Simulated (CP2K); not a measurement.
# A workflow on C3H5ClSi (SMILES C=C1[SiH2]C1Cl)

Aim: a geometry optimisation (GFN0-xTB), then the harmonic vibrations of C3H5ClSi. 

The calculation is run with CP2K 2026.2.

2 further runs of the same task are left out: 2 set aside as unsound or not needed.

## (1) The system as given

C3H5ClSi: 10 atoms, total charge 0, spin state singlet. SMILES: `C=C1[SiH2]C1Cl`. All atoms were displaced at random from a relaxed shape. The run starts from this shape.

Bond lengths: C1–C2 1.274 Å, C2–Si3 1.903 Å, C2–C4 1.485 Å, Si3–C4 1.872 Å, C4–Cl5 1.788 Å, C1–H6 1.032 Å, C1–H7 1.143 Å, Si3–H8 1.480 Å, Si3–H9 1.434 Å, C4–H10 1.124 Å. Some angles: C1–C2–Si3 149.7°, C1–C2–C4 142.7°, Si3–C2–C4 65.7°, C2–Si3–C4 46.3°, C2–C4–Si3 67.9°, C2–C4–Cl5 113.7°, Si3–C4–Cl5 126.2°, C2–C1–H6 130.1°, C2–C1–H7 117.5°, C2–Si3–H8 120.1°.

## (2) A structure relaxation at GFN0-xTB (run 1)

molecule.inp reads:

```
&GLOBAL
  PROJECT_NAME molecule
  RUN_TYPE GEO_OPT
  PRINT_LEVEL LOW
&END GLOBAL

&FORCE_EVAL
  METHOD QUICKSTEP
  &DFT
    CHARGE 0
    MULTIPLICITY 1
    &QS
      METHOD XTB
      EPS_DEFAULT 1.0E-10
      &XTB
        GFN_TYPE 0
        CHECK_ATOMIC_CHARGES F
      &END XTB
    &END QS
    &POISSON
      PERIODIC NONE
      POISSON_SOLVER ANALYTIC
    &END POISSON
    &SCF
      SCF_GUESS ATOMIC
      EPS_SCF 1.0E-07
      MAX_SCF 150
      ADDED_MOS 4
      &DIAGONALIZATION
        ALGORITHM STANDARD
      &END DIAGONALIZATION
      &MIXING
        METHOD DIRECT_P_MIXING
        ALPHA 0.4
      &END MIXING
      &SMEAR ON
        METHOD FERMI_DIRAC
        ELECTRONIC_TEMPERATURE [K] 300
      &END SMEAR
    &END SCF
    &PRINT
      &MOMENTS
        PERIODIC F
        REFERENCE COM
        MAX_MOMENT 1
      &END MOMENTS
      &MULLIKEN OFF
      &END MULLIKEN
      &HIRSHFELD OFF
      &END HIRSHFELD
    &END PRINT
  &END DFT
  &SUBSYS
    &CELL
      ABC [angstrom] 18.5 20.3 19.5
      PERIODIC NONE
    &END CELL
    &COORD
      UNIT bohr
      C     -0.1879370     3.2282966     0.5181383
      C      0.1823548     0.8659481     0.2323758
      Si     0.0929500    -2.4730260     1.5643965
      C      0.3142463    -1.1554504    -1.7104913
      Cl    -2.1837429    -1.0231639    -3.9825052
      H     -0.3470841     4.2850050     2.1489021
      H     -0.3408102     4.4361434    -1.2659956
      H      2.4221791    -3.6416912     2.5795083
      H     -2.3257521    -3.4349042     2.3207651
      H      2.1592067    -1.1789227    -2.7622372
    &END COORD
    &TOPOLOGY
      &CENTER_COORDINATES
      &END CENTER_COORDINATES
    &END TOPOLOGY
  &END SUBSYS
&END FORCE_EVAL

&MOTION
  &GEO_OPT
    OPTIMIZER BFGS
    MAX_ITER 100
    MAX_FORCE 1.0E-04
    RMS_FORCE 6.7E-05
  &END GEO_OPT
  &PRINT
    &TRAJECTORY
      &EACH
        GEO_OPT 1
      &END EACH
    &END TRAJECTORY
    &FORCES ON
      &EACH
        GEO_OPT 1
      &END EACH
    &END FORCES
    &RESTART OFF
    &END RESTART
    &RESTART_HISTORY OFF
    &END RESTART_HISTORY
  &END PRINT
&END MOTION
```

On the command line:

```bash
$ OMP_NUM_THREADS=1 cp2k.psmp molecule.inp > molecule.out
```

Log:

```text
CP2K| version string:                                       CP2K version 2026.2
[...]
 GLOBAL| Method name                                                        CP2K
[...]
 GLOBAL| Run type                                                        GEO_OPT
[...]
                             - Atoms:                                         10
[...]
                             - Spherical basis functions:                     40
[...]
 Number of electrons:                                                         28
[...]
 ENERGY| Total FORCE_EVAL ( QS ) energy [hartree]            -15.101159247782213
[...]
 OPT| Step number                                                              0
[...]
 OPT| Total energy [hartree]                                      -15.1011592478
[...]
 OPT| Step number                                                             25
[...]
 OPT| Total energy [hartree]                                      -15.1156091961
[...]
 OPT| Step number                                                             26
[...]
 OPT| Total energy [hartree]                                      -15.1156095072
[...]
 ***                    GEOMETRY OPTIMIZATION COMPLETED                      ***
[...]
  Fermi energy:                                                -0.32453069269494
[...]
 TB_DIPOLE| Moment [Debye]          1.19129003      -3.74806992       4.38892035
 TB_DIPOLE| Derivative [a.u.]       0.00000000       0.00000000       0.00000000
 ENERGY| Total FORCE_EVAL ( QS ) energy [hartree]            -15.115609507214433
[...]
```

Run time: 1.1 s. Hardware: 1 thread of Intel Xeon 6975P-C (Granite Rapids), shared host; peak memory 0.19 GiB.

Step by step:

| step | energy from the first frame kept (eV) | largest force (eV/Å) |
| --- | --- | --- |
| 1 | 0.0000 | 1.2625 |
| 3 | -0.0509 | 0.2029 |
| 5 | -0.0588 | 0.1465 |
| 7 | -0.0661 | 0.2498 |
| 9 | -0.0718 | 0.0844 |
| 11 | -0.0767 | 0.1866 |
| 13 | -0.0814 | 0.1285 |
| 15 | -0.0849 | 0.1348 |
| 17 | -0.0870 | 0.1378 |
| 19 | -0.0879 | 0.0461 |
| 21 | -0.0883 | 0.0347 |
| 23 | -0.0884 | 0.0147 |
| 25 | -0.0884 | 0.0095 |
| 27 | -0.0885 | 0.0039 |

After the run. Bond lengths: C1–C2 1.326 Å, C2–Si3 1.853 Å, C2–C4 1.504 Å, Si3–C4 1.901 Å, C4–Cl5 1.791 Å, C1–H6 1.085 Å, C1–H7 1.091 Å, Si3–H8 1.427 Å, Si3–H9 1.426 Å, C4–H10 1.092 Å. Some angles: C1–C2–Si3 148.8°, C1–C2–C4 128.4°, Si3–C2–C4 68.1°, C2–Si3–C4 47.2°, C2–C4–Si3 64.7°, C2–C4–Cl5 119.0°, Si3–C4–Cl5 138.3°, C2–C1–H6 121.8°, C2–C1–H7 122.7°, C2–Si3–H8 121.1°.

## (3) Vibrational wavenumbers at GFN0-xTB (run 2)

molecule.inp reads:

```
&GLOBAL
  PROJECT molecule
  RUN_TYPE VIBRATIONAL_ANALYSIS
  PRINT_LEVEL LOW
&END GLOBAL

&VIBRATIONAL_ANALYSIS
  DX 0.01
  INTENSITIES T
  NPROC_REP 1
  &PRINT
    &PROGRAM_RUN_INFO ON
    &END PROGRAM_RUN_INFO
  &END PRINT
&END VIBRATIONAL_ANALYSIS

&FORCE_EVAL
  METHOD Quickstep
  &DFT
    &QS
      METHOD XTB
      EPS_DEFAULT 1.0E-10
      &XTB
        GFN_TYPE 0
        CHECK_ATOMIC_CHARGES F
      &END XTB
    &END QS
    &POISSON
      PERIODIC NONE
      POISSON_SOLVER ANALYTIC
    &END POISSON
    &SCF
      SCF_GUESS ATOMIC
      EPS_SCF 1.0E-08
      MAX_SCF 150
      ADDED_MOS 4
      &DIAGONALIZATION
        ALGORITHM STANDARD
      &END DIAGONALIZATION
      &MIXING
        METHOD DIRECT_P_MIXING
        ALPHA 0.4
      &END MIXING
      &SMEAR ON
        METHOD FERMI_DIRAC
        ELECTRONIC_TEMPERATURE [K] 300
      &END SMEAR
    &END SCF
    &PRINT
      &MOMENTS
        PERIODIC F
        REFERENCE COM
        MAX_MOMENT 1
      &END MOMENTS
      &MULLIKEN OFF
      &END MULLIKEN
      &HIRSHFELD OFF
      &END HIRSHFELD
    &END PRINT
  &END DFT
  &SUBSYS
    &CELL
      ABC 18.4 20.3 19.7
      PERIODIC NONE
    &END CELL
    &COORD
      UNIT bohr
      C     17.1135960    21.9730248    19.5305878
      C     17.9024697    19.5941847    19.4950289
      Si    17.5895689    16.3185070    20.6913200
      C     17.7175222    17.7042601    17.3791498
      Cl    15.5982133    18.3195021    14.8129640
      H     17.0826593    23.0739566    21.2589956
      H     16.5168262    22.9733173    17.8297380
      H     19.7570451    14.8928843    21.4260946
      H     15.2479544    15.6719466    21.8565931
      H     19.5775853    17.2219321    16.6252945
    &END COORD
    &TOPOLOGY
      &CENTER_COORDINATES
      &END CENTER_COORDINATES
    &END TOPOLOGY
  &END SUBSYS
&END FORCE_EVAL
```

On the command line:

```bash
$ OMP_NUM_THREADS=1 cp2k.psmp -i molecule.inp > molecule.out 2>&1
```

Log:

```text
CP2K| version string:                                       CP2K version 2026.2
[...]
 GLOBAL| Method name                                                        CP2K
[...]
 GLOBAL| Run type                                           VIBRATIONAL_ANALYSIS
[...]
                             - Atoms:                                         10
[...]
                             - Spherical basis functions:                     40
[...]
  Dipole moment [Debye]
    X=    0.00404586 Y=   -0.01593719 Z=   -0.01018986     Total=     0.01934415
 VIB|
[...]
 VIB|Frequency (cm^-1)  1.1412070220E+02    1.5760283328E+02    1.7930602865E+02
 VIB|IR int (KM/Mole)   5.1606514777E+01    4.3882398927E+00    3.6588469078E+00
[...]
 VIB|Frequency (cm^-1)  1.6113179720E+03    2.2663672403E+03    2.2991113302E+03
 VIB|IR int (KM/Mole)   2.2109599112E+01    8.0500733204E+02    4.4279464453E+02
[...]
 VIB|Frequency (cm^-1)  3.0106279536E+03    3.0181567136E+03    3.1125277378E+03
 VIB|IR int (KM/Mole)   1.1305077329E+02    2.5739611686E+02    1.3147444444E+02
[...]
```

Wall time 1.3 s (1 thread of Intel Xeon 6975P-C (Granite Rapids), shared host); peak memory 0.19 GiB.

## (4) Outcome

| quantity | value |
| --- | --- |
| run 1, GFN0-xTB: total energy at the end | -15.11561 Eh |
| run 1, GFN0-xTB: dipole moment (from atomic charges alone) | 5.89 D |
| run 1, GFN0-xTB: dispersion energy | -8.51 kJ/mol |
| run 2, GFN0-xTB: lowest harmonic wavenumber | 114 cm⁻¹ |
| run 2, GFN0-xTB: highest harmonic wavenumber | 3113 cm⁻¹ |
| run 2, GFN0-xTB: zero-point energy | 159.8 kJ/mol |

What this shows: The dipole (run 1, GFN0-xTB) comes from point charges on the atoms alone, without atomic dipoles, so it is partial. The optimisation (run 1, GFN0-xTB) took 26 steps and changed the energy by -0.393 eV. All 24 modes (run 2, GFN0-xTB) are real, so the shape is a minimum at this level.
